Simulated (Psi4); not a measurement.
# C3H4Be (SMILES C#[C][Be][CH3]): BHLYP/def2-SVPD

What is the vertical singlet–triplet gap of C3H4Be at BHLYP/def2-SVPD? Input form: a Python script.

Program for the calculation: Psi4 1.11.

6 further runs of the same task are left out: 4 that didn't finish, 2 set aside as unsound or not needed.

## Step 1: The structure to begin with

C3H4Be: 8 atoms, total charge 0, spin state singlet. As SMILES, `C#[C][Be][CH3]`. Geometry: a GFN2-xTB relaxation, a rough one for these elements and not checked as a minimum.

Bond lengths: Be1–C2 1.722 Å, Be1–C6 1.660 Å, C6–C7 1.208 Å, C2–H3 1.091 Å, C2–H4 1.091 Å, C2–H5 1.091 Å, C7–H8 1.055 Å. Angles: C2–Be1–C6 179.3°, Be1–C6–C7 179.5°, Be1–C2–H3 114.0°, Be1–C2–H4 114.4°, Be1–C2–H5 113.9°, C6–C7–H8 179.3°, H3–C2–H4 104.5°, H3–C2–H5 104.5°, H4–C2–H5 104.5°.

## Step 2: Energy and gradient at BHLYP/def2-SVPD

run.py reads:

```python
import psi4

psi4.set_memory(1600000000)
psi4.set_num_threads(1)
psi4.set_output_file('output.dat', False)

molecule = psi4.geometry("""
Be     0.01122497     0.01751776     0.05340366
C     -0.00980768    -0.03373161     3.30713410
H     -1.56276571     1.02774645     4.15322118
H      1.68576798     0.74708433     4.18305995
H     -0.18086569    -1.92538526     4.11098580
C      0.01011003     0.03660400    -3.08278582
C      0.02141060     0.06400502    -5.36538600
H      0.02490659     0.06615931    -7.35963288
units au
symmetry c1
no_reorient
no_com
""")

options = {'basis': 'def2-SVPD', 'puream': True, 'e_convergence': 1e-09, 'd_convergence': 1e-08, 'scf_type': 'pk', 'dft_radial_points': 99, 'dft_spherical_points': 590}
psi4.set_options(options)

e_tot, wfn = psi4.gradient("BHHLYP", return_wfn=True)
print('gradient / Eh bohr^-1')
print(e_tot.np.round(6))
print(f'energy = {wfn.energy():.10f} Eh')
```

Command:

```console
$ python run.py
```

output.dat:

```text
[...]
  Running in c1 symmetry.
[...]
  Nuclear repulsion =   67.355592910758673
[...]
  Multiplicity = 1
[...]
  Nalpha       = 13
  Nbeta        = 13
[...]
    Number of basis functions: 104
[...]
   @RKS iter   1:  -130.91985262626642   -8.64666e-01   7.37489e-03 DIIS/ADIIS
[...]
   @RKS iter  10:  -131.24484776456129   -4.29168e-11   6.68942e-09 DIIS
[...]
    Orbital Energies [Eh]
    ---------------------
    Doubly Occupied:
       1A    -10.601155     2A    -10.569181     3A    -10.554803
       4A     -4.290683     5A     -0.844127     6A     -0.764245
       7A     -0.621832     8A     -0.478942     9A     -0.444791
      10A     -0.444769    11A     -0.369773    12A     -0.341189
      13A     -0.341187
[...]
  @RKS Final Energy:  -131.24484776456129
   => Energetics <=
    Nuclear Repulsion Energy =             67.3555929107586735
    One-Electron Energy =                -308.2036006932694931
    Two-Electron Energy =                 120.2485232826795425
    DFT Exchange-Correlation Energy =     -10.6453632647299976
    Empirical Dispersion Energy =           0.0000000000000000
    VV10 Nonlocal Energy =                  0.0000000000000000
    Total Energy =                       -131.2448477645612854
[...]
 Multipole Moments:
 ------------------------------------------------------------------------------------
     Multipole            Electronic (a.u.)      Nuclear  (a.u.)        Total (a.u.)
 ------------------------------------------------------------------------------------
 L = 1.  Multiply by 2.5417464519 to convert [e a0] to [Debye]
 Dipole X            :         -0.1374823            0.1422208            0.0047384
 Dipole Y            :         -0.3819399            0.3869403            0.0050004
 Dipole Z            :         25.4169253          -25.5449776           -0.1280523
 Magnitude           :                                                    0.1282375
[...]
  -Total Gradient:
     Atom            X                  Y                   Z
    ------   -----------------  -----------------  -----------------
       1        0.000313597229     0.000560465712    -0.010244385579
       2        0.000048249203    -0.000274048775     0.011623605877
       3        0.004323063477    -0.003078623894     0.002261659202
       4       -0.004954296757    -0.002353893437     0.002271870074
       5        0.000441012799     0.005303488845     0.002343017922
       6       -0.000295890954    -0.000460610239    -0.014239894209
       7        0.000222635003     0.000672097783    -0.003894650462
       8       -0.000098363244    -0.000368864242     0.009878877961
[...]
```

Standard output:

```text
Memory set to   1.490 GiB by Python driver.
  Threads set to 1 by Python driver.
gradient / Eh bohr^-1
[[ 3.1400e-04  5.6000e-04 -1.0244e-02]
 [ 4.8000e-05 -2.7400e-04  1.1624e-02]
 [ 4.3230e-03 -3.0790e-03  2.2620e-03]
 [-4.9540e-03 -2.3540e-03  2.2720e-03]
 [ 4.4100e-04  5.3030e-03  2.3430e-03]
 [-2.9600e-04 -4.6100e-04 -1.4240e-02]
 [ 2.2300e-04  6.7200e-04 -3.8950e-03]
 [-9.8000e-05 -3.6900e-04  9.8790e-03]]
energy = -131.2448477646 Eh
```

Run time: 26 s. Hardware: 1 thread of Intel Xeon Platinum 8375C at 2.90GHz (Ice Lake), shared host; peak memory 0.68 GiB.

## Step 3: The triplet at the same level

c3h4be.xyz reads:

```xyz
8
C3H4Be
Be     0.005940     0.009270     0.028260
C     -0.005190    -0.017850     1.750060
H     -0.826980     0.543860     2.197790
H      0.892070     0.395340     2.213580
H     -0.095710    -1.018870     2.175440
C      0.005350     0.019370    -1.631340
C      0.011330     0.033870    -2.839240
H      0.013180     0.035010    -3.894550
```

run.py reads:

```python
import psi4

psi4.set_memory('1600 MB')
psi4.set_num_threads(1)
psi4.set_output_file('c3h4be.out', False)

with open('c3h4be.xyz') as f:
    atoms = ''.join(f.readlines()[2:])
geom = psi4.geometry('0 3\n' + atoms + 'symmetry c1')

psi4.set_options({
    'basis': 'def2-SVPD',
    'reference': 'uks',
    'puream': True,
    'e_convergence': 1e-09,
    'd_convergence': 1e-08,
    'scf_type': 'pk',
    'dft_radial_points': 99,
    'dft_spherical_points': 590,
    'maxiter': 200,
})

e_tot = psi4.gradient("bhhlyp")
print('gradient / Eh bohr^-1')
print(e_tot.np.round(6))
```

Command:

```console
$ python run.py
```

c3h4be.out (excerpt; [...] marks lines left out):

```text
[...]
  Running in c1 symmetry.
[...]
  Nuclear repulsion =   67.355592848745857
[...]
  Multiplicity = 3
[...]
  Nalpha       = 14
  Nbeta        = 12
[...]
    Number of basis functions: 104
[...]
   @UKS iter   1:  -130.78147191782858   -7.26286e-01   6.70768e-03 ADIIS/DIIS
[...]
   @UKS iter  73:  -131.07014176014158   -2.03215e-11   6.52695e-09 DIIS
[...]
   @S^2 Observed:                2.005899900E+00
[...]
  @UKS Final Energy:  -131.07014176014158
   => Energetics <=
    Nuclear Repulsion Energy =             67.3555928487458573
    One-Electron Energy =                -307.7013274855705163
    Two-Electron Energy =                 119.9236157470230921
    DFT Exchange-Correlation Energy =     -10.6480228703400144
    Empirical Dispersion Energy =           0.0000000000000000
    VV10 Nonlocal Energy =                  0.0000000000000000
    Total Energy =                       -131.0701417601415812
[...]
 Multipole Moments:
 ------------------------------------------------------------------------------------
     Multipole            Electronic (a.u.)      Nuclear  (a.u.)        Total (a.u.)
 ------------------------------------------------------------------------------------
 L = 1.  Multiply by 2.5417464519 to convert [e a0] to [Debye]
 Dipole X            :          0.0313966           -0.0319320           -0.0005354
 Dipole Y            :          0.0850729           -0.0771175            0.0079554
 Dipole Z            :         -5.0503966            4.1873483           -0.8630483
 Magnitude           :                                                    0.8630851
[...]
  -Total Gradient:
     Atom            X                  Y                   Z
    ------   -----------------  -----------------  -----------------
       1        0.000555253392     0.000441049812     0.000116071533
       2       -0.001534123288    -0.000425197551     0.008738604474
       3        0.004636888819    -0.002738470680     0.001986073897
       4       -0.004636083142    -0.002387752391     0.001681793071
       5        0.001055450773     0.005216837449     0.001940400773
       6        0.001270912033     0.002218446526    -0.219321703293
       7       -0.001840555911    -0.002307789157     0.196366309867
       8        0.000492251981    -0.000017107423     0.008492599723
[...]
```

The script printed:

```text
Memory set to   1.490 GiB by Python driver.
  Threads set to 1 by Python driver.
gradient / Eh bohr^-1
[[ 5.55000e-04  4.41000e-04  1.16000e-04]
 [-1.53400e-03 -4.25000e-04  8.73900e-03]
 [ 4.63700e-03 -2.73800e-03  1.98600e-03]
 [-4.63600e-03 -2.38800e-03  1.68200e-03]
 [ 1.05500e-03  5.21700e-03  1.94000e-03]
 [ 1.27100e-03  2.21800e-03 -2.19322e-01]
 [-1.84100e-03 -2.30800e-03  1.96366e-01]
 [ 4.92000e-04 -1.70000e-05  8.49300e-03]]
```

It took 3.3 min on 1 thread of Intel Xeon Platinum 8375C at 2.90GHz (Ice Lake), shared host; peak memory 0.69 GiB.

## Step 4: What came out

Level: BHLYP/def2-SVPD.

```
                                        quantity          value
                           singlet: total energy  -131.24485 Eh
                          singlet: dipole moment         0.33 D
                            singlet: HOMO energy       -9.28 eV
                            singlet: LUMO energy        0.05 eV
                          singlet: HOMO–LUMO gap        9.33 eV
               singlet: largest force on an atom     0.733 eV/Å
                           triplet: total energy  -131.07014 Eh
                          triplet: dipole moment         2.19 D
     triplet: HOMO energy (highest over α and β)       -4.52 eV
      triplet: LUMO energy (lowest over α and β)       -4.08 eV
                                   triplet: ⟨S²⟩          2.006
               triplet: largest force on an atom    11.279 eV/Å
vertical energy of the triplet above the singlet       4.754 eV
```

What this shows: At this shape the triplet lies 4.75 eV (110 kcal/mol) above the singlet. The largest force (singlet) is 0.73 eV/Å: the shape isn't a stationary point for this species at this level.
